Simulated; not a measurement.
**Be4Ga2C: one candidate of a structure search**

Aim: relax a trial structure of Be4Ga2C and see where it ends.

Program: an electronic-structure code. Level of theory: DFT PBE, scalar-relativistic, plane waves, PAW. These are calculated values, not measurements.

## 1. Starting point

The structure is hexagonal, space group P6mm (No. 183). Conventional cell: a = 4.368 Å, b = 4.368 Å, c = 5.472 Å, α = 90.00°, β = 90.00°, γ = 120.00°. Be (site symmetry 3m) is surrounded by 6 Be at 2.52 to 2.75 Å and 3 C at 2.52 Å and 2 Ga at 2.65 to 2.82 Å. Around Be (site symmetry 6mm) lie 1 Be at 2.11 Å and 1 C at 2.26 Å. Be (site symmetry 6mm) is surrounded by 1 C at 1.10 Å. Ga (site symmetry 3m) is surrounded by 3 Ga at 2.52 Å and 5 Be at 2.58 to 2.82 Å. Around C (site symmetry 6mm) lie 1 Be at 1.10 Å.

Structure file:

```
CELL_PARAMETERS angstrom
4.36791 0.00000 0.00000
-2.18396 3.78272 0.00000
0.00000 0.00000 5.47218
ATOMIC_POSITIONS crystal
Be 0.33333 0.66667 0.40036
Be 0.66667 0.33333 0.40036
Be 0.00000 0.00000 0.81454
Be 0.00000 0.00000 0.20045
Ga 0.33333 0.66667 0.91600
Ga 0.66667 0.33333 0.91600
C 0.00000 0.00000 0.40205
```

A structure generator made this guess: random cell by space group and Wyckoff sites (P6mm, No. 183). Its size is a rough estimate.

## 2. A first look at the guess

input.yaml

```yaml
crystal:
  lattice:
    - [4.36791267, 0.0, 0.0]
    - [-2.18395634, 3.78272333, 0.0]
    - [0.0, 0.0, 5.47218069]
  atoms:
    - { symbol: Be, position: [0.33333333, 0.66666667, 0.40036256] }
    - { symbol: Be, position: [0.66666667, 0.33333333, 0.40036256] }
    - { symbol: Be, position: [0.0, 0.0, 0.81454048] }
    - { symbol: Be, position: [0.0, 0.0, 0.20044907] }
    - { symbol: Ga, position: [0.33333333, 0.66666667, 0.91600116] }
    - { symbol: Ga, position: [0.66666667, 0.33333333, 0.91600116] }
    - { symbol: C, position: [0.0, 0.0, 0.40204636] }
basis:
  ecutwfc: 420
kpoints:
  mp_grid: { grid: [6, 6, 4] }
hamiltonian:
  xc: pbe
scf:
  occupations: { method: gaussian, width: 0.1 }
  lower_state_search: "off"
output:
  forces: true
  stress: true
  eigenvalues: true
```

The run is started by

```
> dft run input.yaml --threads 1 --pin off --max-ram 2560MiB --backend cpu --events-out ev --progress --plain --runs-dir out
```

Log, cut to the lines that bear on the results:

```text
Warning: RAYON_NUM_THREADS=1 ignored (pool sized by the plan → 1); use --threads N
[...]
Pseudopotentials: kind: paw
Pseudopotential: Be, paw, valence charge 2, recommended cutoff 420 eV (normal), Be.paw
Pseudopotential: Ga, paw, valence charge 13, recommended cutoff 420 eV (normal), Ga.paw
Pseudopotential: C, paw, valence charge 4, recommended cutoff 420 eV (normal), C.paw
Functional definition: PBE
[...]
Crystal: 7 atoms, lattice volume = 90.415 Å³
Basis set: ecut = 420 eV, 1813 PW (Γ), exchange–correlation on 60×60×80 points (8 copies of the dense FFT grid, shifted against one another)
Bands: 26, of which v1, the nominal top of the filled ones, is band 19 counted from 1 (18 counted from 0)
Symmetry: 12 space group operations
Space group: P6mm (ITA 183), of the structure as read, at distance tolerance 4.5e-5 Å
k-points: 21 of 144 (time reversal used)
[...]
SCF iter   1: F=—  HF=-8174.759676 eV  |F-HF|=—  |Δ(HF+E_count)|=         —  Δρ=9.46e-3  dr2=1.19e-1  ethr=1.77e-3  ⟨swp⟩=6.9  Hψ=2689  notcnv=0  defer=1
[...]
SCF iter   8: F=-8174.700150 eV  HF=-8174.700150 eV  |F-HF|=7.89e-9  |Δ(HF+E_count)|=   1.58e-8  Δρ=2.48e-6  dr2=8.34e-9  ethr=2.63e-10  ⟨swp⟩=8.9  Hψ=2209  notcnv=0
[...]
SCF converged after 8 iterations
Free energy (F): -8174.700150 eV
[...]
E sigma→0 (E₀):  -8174.691359 eV
Entropy (-TS):   -0.017582 eV (-2.512 meV/atom)
Fermi energy:    7.085234 eV
[...]
--- Forces (eV/Å), atoms counted from 1 ---
  atom   1  Be    -0.00000000     0.00000000    -0.09124102
  atom   2  Be    -0.00000000    -0.00000000    -0.09124102
  atom   3  Be    -0.00000000    -0.00000000    -3.17538692
  atom   4  Be    -0.00000000     0.00000000   -37.36169481
  atom   5  Ga     0.00000000    -0.00000000     0.19713907
  atom   6  Ga    -0.00000000     0.00000000     0.19713907
  atom   7  C      0.00000000    -0.00000000    40.32534789
[...]
--- Stress (GPa, compression-positive) ---
       -9.256664       0.000000       0.000000
        0.000000      -9.256664       0.000000
        0.000000       0.000000      64.329628
  P = ⅓ Tr σ = 15.2721 GPa (152.721 kbar)
--- Band table (eV; the first three rows and the last of 21) ---
  k-point 0: bands = ["-7.9879", "-7.8994", "-7.8994", "-7.8505", "-7.8505", "-7.7726", "-7.7726", "-7.6453", "-7.6453", "-7.6216", "-4.2776", "-2.0630", "2.1256", "4.0252", "4.0252", "5.4195", "6.2728", "6.2728", "6.9252", "6.9360", "8.0849", "8.0849", "8.7332", "9.2578", "9.2578", "10.1020"]
[...]
```

Run time: 2.5 s. Hardware: 1 thread of AMD EPYC 9R45 (Zen 5), shared host; peak memory 0.36 GiB.

Read-out: pressure 15.3 GPa, largest force 40.33 eV/Å, gap on this mesh none (metal). A cheap, loose relaxation comes first.

## 3. Coarse relaxation

input.yaml, as its differences from that of step 2:

```diff
@@ -26 +26,6 @@
   eigenvalues: true
+relax:
+  adjacent_minimum: "off"
+  f_tol: 0.04
+  max_steps: 70
+  cell: { stress_tol: 0.4 }
```

The run is started by

```
> dft run input.yaml --threads 1 --pin off --max-ram 2560MiB --backend cpu --events-out ev --progress --plain --runs-dir out
```

Log:

```text
Warning: RAYON_NUM_THREADS=1 ignored (pool sized by the plan → 1); use --threads N
Engine: dft, x86_64-unknown-linux-gnu
[... 5 set-up lines as earlier in the session ...]
  parameter kappa = 0.804
  parameter beta = 0.06672455060314922
  exchange = pbe_x(kappa = kappa, mu = beta*pi^2/3)
  correlation = pbe_c(beta = beta)
Crystal: 7 atoms, lattice volume = 90.415 Å³
Basis set: ecut = 420 eV, 1813 PW (Γ), exchange–correlation on 60×60×80 points (8 copies of the dense FFT grid, shifted against one another)
Bands: 26, of which v1, the nominal top of the filled ones, is band 19 counted from 1 (18 counted from 0)
[... 2 set-up lines as earlier in the session ...]
k-points: 21 of 144 (time reversal used)
Non-local potential: Be, projectors of the file, l = 0: 2, l = 1: 2, l = 2: 1
Non-local potential: Ga, projectors of the file, l = 0: 2, l = 1: 2, l = 2: 3, l = 3: 1
Non-local potential: C, projectors of the file, l = 0: 2, l = 1: 2, l = 2: 1
PAW form: soft (Blöchl's): semilocal exchange-correlation on the pseudo side does not see the compensation charge
PAW one-centre angular grid: Be, 110 points (default); XC on 64 Gauss nodes
PAW one-centre angular grid: Ga, 590 points (default); XC on 64 Gauss nodes
PAW one-centre angular grid: C, 110 points (default); XC on 64 Gauss nodes
Initial density: superposition of atomic densities (neutral atoms: chi_scale 0, normalization atom), corrected by the library's trained network
Initial wavefunctions: pseudopotential atomic-orbital guess
Functional: x = pbe(κ = 0.804, μ = 0.2195149727645171), c = pbe(β = 0.06672455060314922)
SCF iter   1: F=—  HF=-8174.759677 eV  |F-HF|=—  |Δ(HF+E_count)|=         —  Δρ=9.46e-3  dr2=1.19e-1  ethr=1.77e-3  ⟨swp⟩=6.9  Hψ=2689  notcnv=0  defer=1
preconditioner: auto → Kerker (q_TF=auto, 2.361 Å⁻¹)  [metal: Δε(μ)=0.052 eV  Ē_g=12.781 eV  σ=0.100 eV  W_gap=0.28  n_scr=22 (ndim 8)  ℏωp=24.1 eV  f_vac=0.000  D(μ)=3.91/eV (n_scr^D=22)]
SCF iter   2: F=—  HF=-8174.713319 eV  |F-HF|=—  |Δ(HF+E_count)|=   4.64e-2  Δρ=5.34e-3  dr2=4.45e-2  ethr=3.12e-4  ⟨swp⟩=1.4  Hψ=732  notcnv=0  defer=1
SCF iter   3: F=—  HF=-8174.701984 eV  |F-HF|=—  |Δ(HF+E_count)|=   1.13e-2  Δρ=1.82e-3  dr2=2.00e-3  ethr=1.17e-4  ⟨swp⟩=3.0  Hψ=990  notcnv=0  defer=1
SCF iter   4: F=—  HF=-8174.700356 eV  |F-HF|=—  |Δ(HF+E_count)|=   1.63e-3  Δρ=7.44e-4  dr2=6.77e-4  ethr=5.26e-6  ⟨swp⟩=2.1  Hψ=837  notcnv=0  defer=1
SCF iter   5: F=—  HF=-8174.700196 eV  |F-HF|=—  |Δ(HF+E_count)|=   1.59e-4  Δρ=2.52e-4  dr2=1.13e-4  ethr=1.78e-6  ⟨swp⟩=2.8  Hψ=887  notcnv=0  defer=1
SCF iter   6: F=—  HF=-8174.700178 eV  |F-HF|=—  |Δ(HF+E_count)|=   1.86e-5  Δρ=6.24e-5  dr2=5.27e-6  ethr=2.96e-7  ⟨swp⟩=2.4  Hψ=641  notcnv=0  defer=1
SCF iter   7: F=—  HF=-8174.700150 eV  |F-HF|=—  |Δ(HF+E_count)|=   2.80e-5  Δρ=1.23e-5  dr2=1.39e-7  ethr=1.39e-8  ⟨swp⟩=3.0  Hψ=948  notcnv=0  defer=13
SCF iter   8: F=-8174.700150 eV  HF=-8174.700150 eV  |F-HF|=8.00e-9  |Δ(HF+E_count)|=   1.56e-8  Δρ=2.49e-6  dr2=8.43e-9  ethr=2.63e-10  ⟨swp⟩=8.9  Hψ=2209  notcnv=0
SCF 1 converged in 8 iterations: F = -8174.700150 eV  dr2 = 8.43e-9
relax step   1: F+E_penalty+E_count = -8174.70014967 eV  Δ(F+E_penalty+E_count) = +0.000e0 eV  max|allowed force component| = 4.033e1 eV/Å  Δτ_max = 0.0000 Å  P = +15.272 GPa  Ω = 90.415 Å³  (8 SCF iters, dr2 threshold 1.00e-7 eV, accepted)
Crystal: 7 atoms, lattice volume = 88.005 Å³
Basis set: ecut = 420 eV, 1729 PW (Γ), exchange–correlation on 60×60×80 points (8 copies of the dense FFT grid, shifted against one another)
Initial density: handed on by an earlier stage of this run
Initial wavefunctions: those handed on with the density
SCF iter   1: F=—  HF=-8181.711837 eV  |F-HF|=—  |Δ(HF+E_count)|=         —  Δρ=3.25e-2  dr2=1.18e0  ethr=3.10e-3  ⟨swp⟩=6.8  Hψ=2393  notcnv=0
preconditioner: auto → Kerker (q_TF=auto, 2.372 Å⁻¹)  [metal: Δε(μ)=0.029 eV  Ē_g=13.137 eV  σ=0.100 eV  W_gap=0.16  n_scr=22 (ndim 8)  ℏωp=24.4 eV  f_vac=0.000  D(μ)=1.51/eV (n_scr^D=8)]
SCF iter   2: F=—  HF=-8181.466172 eV  |F-HF|=—  |Δ(HF+E_count)|=   2.46e-1  Δρ=1.52e-2  dr2=2.29e-1  ethr=3.10e-3  ⟨swp⟩=2.0  Hψ=812  notcnv=0  defer=16
SCF iter   3: F=—  HF=-8181.397884 eV  |F-HF|=—  |Δ(HF+E_count)|=   6.83e-2  Δρ=3.32e-3  dr2=1.57e-2  ethr=6.02e-4  ⟨swp⟩=2.0  Hψ=791  notcnv=0  defer=32
SCF iter   4: F=—  HF=-8181.393925 eV  |F-HF|=—  |Δ(HF+E_count)|=   3.96e-3  Δρ=1.03e-3  dr2=8.02e-4  ethr=4.14e-5  ⟨swp⟩=2.2  Hψ=673  notcnv=0  defer=32
SCF iter   5: F=—  HF=-8181.393932 eV  |F-HF|=—  |Δ(HF+E_count)|=   6.08e-6  Δρ=5.89e-4  dr2=2.04e-4  ethr=2.11e-6  ⟨swp⟩=2.0  Hψ=908  notcnv=0  defer=32
SCF iter   6: F=—  HF=-8181.393698 eV  |F-HF|=—  |Δ(HF+E_count)|=   2.33e-4  Δρ=1.30e-4  dr2=9.06e-6  ethr=5.37e-7  ⟨swp⟩=2.1  Hψ=905  notcnv=0  defer=33
SCF iter   7: F=—  HF=-8181.393700 eV  |F-HF|=—  |Δ(HF+E_count)|=   1.91e-6  Δρ=3.45e-5  dr2=7.97e-7  ethr=2.38e-8  ⟨swp⟩=3.0  Hψ=984  notcnv=0  defer=33
SCF iter   8: F=-8181.393700 eV  HF=-8181.393700 eV  |F-HF|=7.65e-9  |Δ(HF+E_count)|=   2.79e-7  Δρ=4.88e-6  dr2=1.87e-8  ethr=1.84e-9  ⟨swp⟩=8.9  Hψ=2187  notcnv=0
SCF 2 converged in 8 iterations: F = -8181.393700 eV  dr2 = 1.87e-8
relax step   2: F+E_penalty+E_count = -8181.39369981 eV  Δ(F+E_penalty+E_count) = -6.694e0 eV  max|allowed force component| = 1.119e1 eV/Å  Δτ_max = 0.1945 Å  P = -0.358 GPa  Ω = 88.005 Å³  energy of the carried Pulay correction = +1.347e-3 eV  (8 SCF iters, dr2 threshold 7.00e-7 eV, accepted)
Crystal: 7 atoms, lattice volume = 84.061 Å³
Basis set: ecut = 420 eV, 1633 PW (Γ), exchange–correlation on 60×60×80 points (8 copies of the dense FFT grid, shifted against one another)
iter 1 solved again at ethr=5.22e-4 eV; its pass at ethr=3.10e-3 eV (dr2=1.98e-1 eV) is discarded
SCF iter   1: F=—  HF=-8182.805850 eV  |F-HF|=—  |Δ(HF+E_count)|=         —  Δρ=1.47e-2  dr2=1.99e-1  ethr=5.22e-4  ⟨swp⟩=1.0  Hψ=3239  notcnv=0
preconditioner: auto → Kerker (q_TF=auto, 2.390 Å⁻¹)  [metal: Δε(μ)=0.076 eV  Ē_g=13.393 eV  σ=0.100 eV  W_gap=0.40  n_scr=22 (ndim 8)  ℏωp=25.0 eV  f_vac=0.000  D(μ)=1.19/eV (n_scr^D=2)]
SCF iter   2: F=—  HF=-8182.760555 eV  |F-HF|=—  |Δ(HF+E_count)|=   4.53e-2  Δρ=7.54e-3  dr2=5.47e-2  ethr=5.22e-4  ⟨swp⟩=2.0  Hψ=689  notcnv=0
SCF iter   3: F=—  HF=-8182.744299 eV  |F-HF|=—  |Δ(HF+E_count)|=   1.63e-2  Δρ=1.22e-3  dr2=1.48e-3  ethr=1.44e-4  ⟨swp⟩=2.0  Hψ=736  notcnv=0
SCF iter   4: F=—  HF=-8182.743850 eV  |F-HF|=—  |Δ(HF+E_count)|=   4.48e-4  Δρ=6.35e-4  dr2=2.52e-4  ethr=3.90e-6  ⟨swp⟩=2.0  Hψ=924  notcnv=0
SCF iter   5: F=—  HF=-8182.743747 eV  |F-HF|=—  |Δ(HF+E_count)|=   1.04e-4  Δρ=2.60e-4  dr2=4.67e-5  ethr=6.62e-7  ⟨swp⟩=2.3  Hψ=894  notcnv=0
SCF iter   6: F=—  HF=-8182.743739 eV  |F-HF|=—  |Δ(HF+E_count)|=   7.64e-6  Δρ=5.49e-5  dr2=3.11e-6  ethr=1.23e-7  ⟨swp⟩=2.2  Hψ=941  notcnv=0
SCF iter   7: F=-8182.743739 eV  HF=-8182.743739 eV  |F-HF|=5.13e-8  |Δ(HF+E_count)|=   1.28e-7  Δρ=7.18e-6  dr2=9.41e-8  ethr=1.84e-9  ⟨swp⟩=5.7  Hψ=2457  notcnv=0
SCF 3 converged in 7 iterations: F = -8182.743739 eV  dr2 = 9.41e-8
relax step   3: F+E_penalty+E_count = -8182.74373900 eV  Δ(F+E_penalty+E_count) = -1.350e0 eV  max|allowed force component| = 4.335e0 eV/Å  Δτ_max = 0.1947 Å  P = +0.038 GPa  Ω = 84.061 Å³  energy of the carried Pulay correction = +3.634e-3 eV  (7 SCF iters, dr2 threshold 7.00e-7 eV, accepted)
[... 12 lines left out ...]
relax step   4: F+E_penalty+E_count = -8183.01555996 eV  Δ(F+E_penalty+E_count) = -2.718e-1 eV  max|allowed force component| = 2.152e0 eV/Å  Δτ_max = 0.1391 Å  P = +3.865 GPa  Ω = 79.706 Å³  energy of the carried Pulay correction = +6.281e-3 eV  (7 SCF iters, dr2 threshold 7.00e-7 eV, accepted)
[... 13 lines left out ...]
relax step   5: F+E_penalty+E_count = -8183.14224753 eV  Δ(F+E_penalty+E_count) = -1.267e-1 eV  max|allowed force component| = 2.549e-1 eV/Å  Δτ_max = 0.0910 Å  P = -1.422 GPa  Ω = 81.808 Å³  energy of the carried Pulay correction = +4.986e-3 eV  (8 SCF iters, dr2 threshold 7.00e-7 eV, accepted)
[... 10 lines left out ...]
relax step   6: F+E_penalty+E_count = -8183.16807064 eV  Δ(F+E_penalty+E_count) = -2.582e-2 eV  max|allowed force component| = 2.884e-1 eV/Å  Δτ_max = 0.0196 Å  P = +0.427 GPa  Ω = 80.277 Å³  energy of the carried Pulay correction = +5.926e-3 eV  (6 SCF iters, dr2 threshold 7.00e-7 eV, accepted)
[... 11 lines left out ...]
relax step   7: F+E_penalty+E_count = -8183.17147974 eV  Δ(F+E_penalty+E_count) = -3.409e-3 eV  max|allowed force component| = 6.426e-3 eV/Å  Δτ_max = 0.0206 Å  P = -0.087 GPa  Ω = 80.907 Å³  energy of the carried Pulay correction = +5.538e-3 eV  (6 SCF iters, dr2 threshold 7.00e-7 eV, accepted)
Initial wavefunctions: pseudopotential atomic-orbital guess (no wavefunctions were taken with the density)
iter 1 solved again at ethr=4.58e-7 eV; its pass at ethr=3.10e-3 eV (dr2=1.74e-4 eV) is discarded
SCF iter   1: F=—  HF=-8183.168039 eV  |F-HF|=—  |Δ(HF+E_count)|=         —  Δρ=1.97e-4  dr2=6.05e-6  ethr=4.58e-7  ⟨swp⟩=2.3  Hψ=3647  notcnv=0
preconditioner: auto → Kerker (q_TF=auto, 2.405 Å⁻¹)  [metal: Δε(μ)=0.088 eV  Ē_g=13.600 eV  σ=0.100 eV  W_gap=0.39  n_scr=22 (ndim 8)  ℏωp=25.4 eV  f_vac=0.000  D(μ)=1.21/eV (n_scr^D=2)]
SCF iter   2: F=—  HF=-8183.168075 eV  |F-HF|=—  |Δ(HF+E_count)|=   3.58e-5  Δρ=1.46e-4  dr2=6.28e-6  ethr=1.59e-8  ⟨swp⟩=2.0  Hψ=931  notcnv=0
SCF iter   3: F=—  HF=-8183.168081 eV  |F-HF|=—  |Δ(HF+E_count)|=   5.71e-6  Δρ=4.08e-5  dr2=4.18e-7  ethr=1.59e-8  ⟨swp⟩=2.0  Hψ=792  notcnv=0
SCF iter   4: F=—  HF=-8183.168084 eV  |F-HF|=—  |Δ(HF+E_count)|=   3.25e-6  Δρ=5.93e-6  dr2=3.12e-8  ethr=1.10e-9  ⟨swp⟩=2.1  Hψ=938  notcnv=0
SCF iter   5: F=—  HF=-8183.168084 eV  |F-HF|=—  |Δ(HF+E_count)|=   4.36e-8  Δρ=2.20e-6  dr2=5.60e-9  ethr=8.22e-11  ⟨swp⟩=2.0  Hψ=924  notcnv=0
SCF iter   6: F=-8183.168084 eV  HF=-8183.168084 eV  |F-HF|=1.82e-12  |Δ(HF+E_count)|=   1.96e-9  Δρ=5.81e-7  dr2=2.98e-10  ethr=1.18e-11  ⟨swp⟩=4.1  Hψ=1834  notcnv=0
SCF 8 converged in 6 iterations: F = -8183.168084 eV  dr2 = 2.98e-10
relax step   8: F+E_penalty+E_count = -8183.16808399 eV  Δ(F+E_penalty+E_count) = +3.396e-3 eV  max|allowed force component| = 6.671e-3 eV/Å  Δτ_max = 0.0000 Å  P = -0.126 GPa  Ω = 80.907 Å³  stress off target by 1.85e-1 GPa  SCF on the basis re-selected at this cell (its energy is not comparable with the rows above)  (6 SCF iters)
basis re-selected at this cell: Δ(F+E_penalty+E_count) = +3.396e-3 eV, ΔP = -0.039 GPa vs the last step (what re-selecting the basis moved, of the pressure what is left beyond the Pulay correction that the steps carried, after the strain that the cell walked since its last selection, with what the two solves' SCF thresholds leave and, on support functions, any second-order correction that the steps lacked; it is no measure of the basis error at this ecutwfc). This SCF's stress stands 1.85e-1 GPa from its target on what of the cell is left free (relax.cell.stress_tol is 4.00e-1 GPa) and its largest allowed force component is 6.67e-3 eV/Å (relax.f_tol is 4.00e-2 eV/Å): within both
SCF converged after 6 iterations
Free energy (F): -8183.168084 eV
Harris-Foulkes:  -8183.168084 eV  (|F-HF|=1.82e-12)
Internal energy: -8183.162022 eV  (E = F + TS)
E sigma→0 (E₀):  -8183.165053 eV
Entropy (-TS):   -0.006062 eV (-0.866 meV/atom)
Fermi energy:    8.767745 eV
--- Per-component energies (eV) ---
  E_band       = -68.428065
  E_kinetic    = 390.296189
  E_local      = -4787.555432  (includes V_loc(G=0)·N_el)
  E_nonlocal   = 890.498089
  E_hartree    = 2258.475923
  E_xc         = -262.846176
  E_vxc        = -255.517387  (∫ρ·V_xc dr)
  E_paw        = -4307.909238  (= ΣΔE_a)
  E_vpaw       = -823.102051  (= ΣTr[D̂ρ^β])
  E_aug_tail   = -0.000167  (compensation charges beyond the density's cutoff)
  E_ewald      = -2364.121209
  E_smearing   = -0.006062  (= −TS)
  E_closure    = 0.000000  (closes the sum)
  Σ components = -8183.168084   (vs F -8183.168084, Δ=0.00e0)
--- Forces (eV/Å), atoms counted from 1 ---
  atom   1  Be    -0.00000000    -0.00000000     0.00231301
  atom   2  Be     0.00000000     0.00000000     0.00231301
  atom   3  Be     0.00000000     0.00000000    -0.00602466
  atom   4  Be    -0.00000000    -0.00000000     0.00667123
  atom   5  Ga     0.00000000     0.00000000     0.00056888
  atom   6  Ga    -0.00000000     0.00000000     0.00056888
  atom   7  C     -0.00000000     0.00000000    -0.00640952
  max |Σ_I F_I| component: 8.25e-7 eV/Å
--- Stress (GPa, compression-positive) ---
       -0.185101       0.000000       0.000000
        0.000000      -0.185101      -0.000000
        0.000000      -0.000000      -0.008540
  P = ⅓ Tr σ = -0.1262 GPa (-1.262 kbar)
--- Band table (eV; the first three rows and the last of 21) ---
  k-point 0: bands = ["-6.8567", "-6.7131", "-6.7131", "-6.6567", "-6.6567", "-6.5349", "-6.5349", "-6.3427", "-6.3427", "-6.2884", "-3.8194", "-1.3431", "2.1509", "5.7903", "5.7903", "7.4638", "7.7081", "7.7942", "7.7942", "9.6419", "10.0498", "10.0498", "10.5788", "10.5788", "10.6412", "12.2966"]
  k-point 1: bands = ["-6.8565", "-6.7131", "-6.7131", "-6.6571", "-6.6571", "-6.5348", "-6.5348", "-6.3429", "-6.3429", "-6.2886", "-3.6061", "-1.9317", "3.0371", "5.9344", "5.9344", "6.3169", "8.0468", "8.0468", "8.6932", "9.2241", "9.2241", "9.6458", "9.9832", "9.9832", "10.5405", "12.1962"]
  k-point 2: bands = ["-6.8563", "-6.7130", "-6.7130", "-6.6574", "-6.6574", "-6.5346", "-6.5346", "-6.3431", "-6.3431", "-6.2889", "-3.1745", "-2.6462", "4.5450", "4.9042", "6.1146", "6.1146", "8.5365", "8.5365", "8.6161", "8.6161", "9.2122", "9.2122", "9.6497", "9.7323", "9.8931", "12.1052"]
  k-point 20: bands = ["-7.0802", "-6.7997", "-6.7997", "-6.7388", "-6.5176", "-6.5176", "-6.3375", "-6.3375", "-6.2813", "-6.0837", "-2.2737", "0.7857", "0.7857", "1.9131", "2.6407", "2.6407", "5.2809", "9.6470", "9.6470", "10.2522", "11.4599", "11.4599", "12.7498", "12.7943", "12.7943", "13.0175"]
--- Relaxed structure (7 steps of the walk, 7 accepted, 1 SCFs on fresh bases) ---
  F+E_penalty+E_count = -8183.16808399 eV   max|allowed force component| = 6.671e-3 eV/Å   (the final SCF, on the basis selected at the relaxed cell)
  cell:  # Å, volume = 80.9066 Å³
    - [4.107726426908282, 2.714794376883118e-9, -1.7680687685363008e-17]
    - [-2.0538632158052215, 3.5573954361418574, 9.95753216989822e-18]
    - [-2.2150607189258638e-17, 1.6161521209896415e-18, 5.536693376665556]
  atoms:
    - { symbol: Be, position: [0.3333333333333332, 0.6666666666666664, 0.4348973470718808] }
    - { symbol: Be, position: [0.6666666666666665, 0.3333333333333332, 0.4348973470718808] }
    - { symbol: Be, position: [-7.21504599037309e-18, 5.506097451459542e-27, 0.7367307962103197] }
    - { symbol: Be, position: [-6.024884528506095e-18, 4.597836725813983e-27, 0.1354745208900012] }
    - { symbol: Ga, position: [0.3333333333333332, 0.6666666666666664, 0.9358367359965309] }
    - { symbol: Ga, position: [0.6666666666666665, 0.3333333333333332, 0.9358367359965309] }
    - { symbol: C, position: [3.1567467570167824e-18, -2.4090422727736068e-27, 0.43608986676285477] }
```

Run time: 20 s. Hardware: 1 thread of AMD EPYC 9R45 (Zen 5), shared host; peak memory 0.39 GiB.

Relaxation path:

```csv
step,energy from step 1 (eV/cell),largest force component (eV/Å),pressure (GPa),volume (Å³)
1,0.0000,40.3253,15.27,90.41
2,-6.6935,11.1913,-0.36,88.01
3,-8.0436,4.3354,0.04,84.06
4,-8.3154,2.1521,3.87,79.71
5,-8.4421,0.2549,-1.42,81.81
6,-8.4679,0.2884,0.43,80.28
7,-8.4713,0.0064,-0.09,80.91
8,-8.4679,0.0067,-0.13,80.91
```

Step 1 is the start. Step 8 repeats the geometry before it on a plane-wave basis chosen anew for that cell, so its energy need not be comparable with the rows above.

|  | before | after | change |
| --- | --- | --- | --- |
| a (Å) | 4.368 | 4.108 | -6.0 % |
| b (Å) | 4.368 | 4.108 | -6.0 % |
| c (Å) | 5.472 | 5.537 | +1.2 % |
| volume (Å³/atom) | 12.92 | 11.56 | -10.5 % |
| shortest distance (Å) | 1.103 | 1.664 | +50.9 % |
| space group (0.01 Å) | P6mm | P6mm | same |

Forces and stress were held to the start's 12 operations: a distortion of lower symmetry was not tested.

[end of part 1 of 2]
